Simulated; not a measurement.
Run this with the program's Python interface and show what comes out.

`methods_geh2os.py`
```python
'''GeH2OS at several levels of theory.'''

from pathlib import Path
import argparse

import dft as az
import numpy as np

parser = argparse.ArgumentParser(description='GeH2OS at several levels of theory.')
parser.add_argument('--basis-set', required=True, help='basis')
args = parser.parse_args()

GEOMETRY = '''
O    -1.37090   -1.16850    0.14050
Ge   -0.72110    0.51190   -0.02430
S     1.41400    0.35420   -0.50950
H    -0.87140   -1.51560    0.89580
H     1.59940    1.74440   -0.54390
'''


def main() -> None:
    system = az.Crystal.molecule()
    for line in GEOMETRY.strip().splitlines():
        symbol, *xyz = line.split()
        system = system.atom(symbol, [float(v) for v in xyz])

    job = system.calculation().basis(gaussian=args.basis_set)

    print('functional    E (Ha)        dipole (D)   HOMO (eV)  LUMO (eV)')
    for name in ['b3lyp', 'pbe0', 'revpbe', 'pbe']:
        data = job.functional(name).forces().orbitals().run(threads=1, pin='off', runs_dir='runs').report
        lines = Path(data['orbitals_path']).read_text().splitlines()
        field_of = lambda key: [line.split('=')[1].strip() for line in lines if line.startswith(key)]
        orbitals = [(27.211386 * float(e), s, float(n)) for e, s, n in zip(field_of('Ene='), field_of('Spin='), field_of('Occup='))]
        homo = max(e for e, _, n in orbitals if n > 0.5)
        lumo = min(e for e, _, n in orbitals if n < 0.5)
        dipole = 4.803205 * np.linalg.norm(data['charge_distribution']['dipole_moment_e_ang'])
        print(f'{name:10s} {data["free_energy_ev"] / 27.211386246:14.6f} {dipole:9.3f} {homo:11.3f} {lumo:10.3f}')


if __name__ == '__main__':
    main()
```

```console
$ python methods_geh2os.py --basis-set def2-SVP
functional    E (Ha)        dipole (D)   HOMO (eV)  LUMO (eV)
b3lyp        -2551.271844     1.724      -6.489     -2.230
pbe0         -2550.727100     1.747      -6.720     -2.082
revpbe       -2550.956431     1.608      -5.542     -2.709
pbe          -2550.647852     1.636      -5.579     -2.769
```

What to keep in mind:
- Total energies depend on the basis set; only differences at equal settings carry meaning.
- The geometry is a force-field or estimated start, not a minimum of this method, and the basis set is short of its limit. A lower total doesn't mark the better method: functionals have no common bound, and MP2 and coupled cluster aren't variational.
- b3lyp holds the VWN-RPA fit, as in Gaussian; the form of ORCA and Turbomole is b3lyp5.
- Levels such as HOMO and LUMO are orbital energies: with these approximate functionals they aren't the ionisation energy and electron affinity, and their gap isn't the fundamental gap.
- It ran for 8.8 s on 1 thread of Arm Neoverse V1, on a shared host, peak memory 0.21 GiB.

(A comment or docstring line of the script was reworded after the run, the code is as it ran; lines on the test bed's own set-up are left out of the output.)
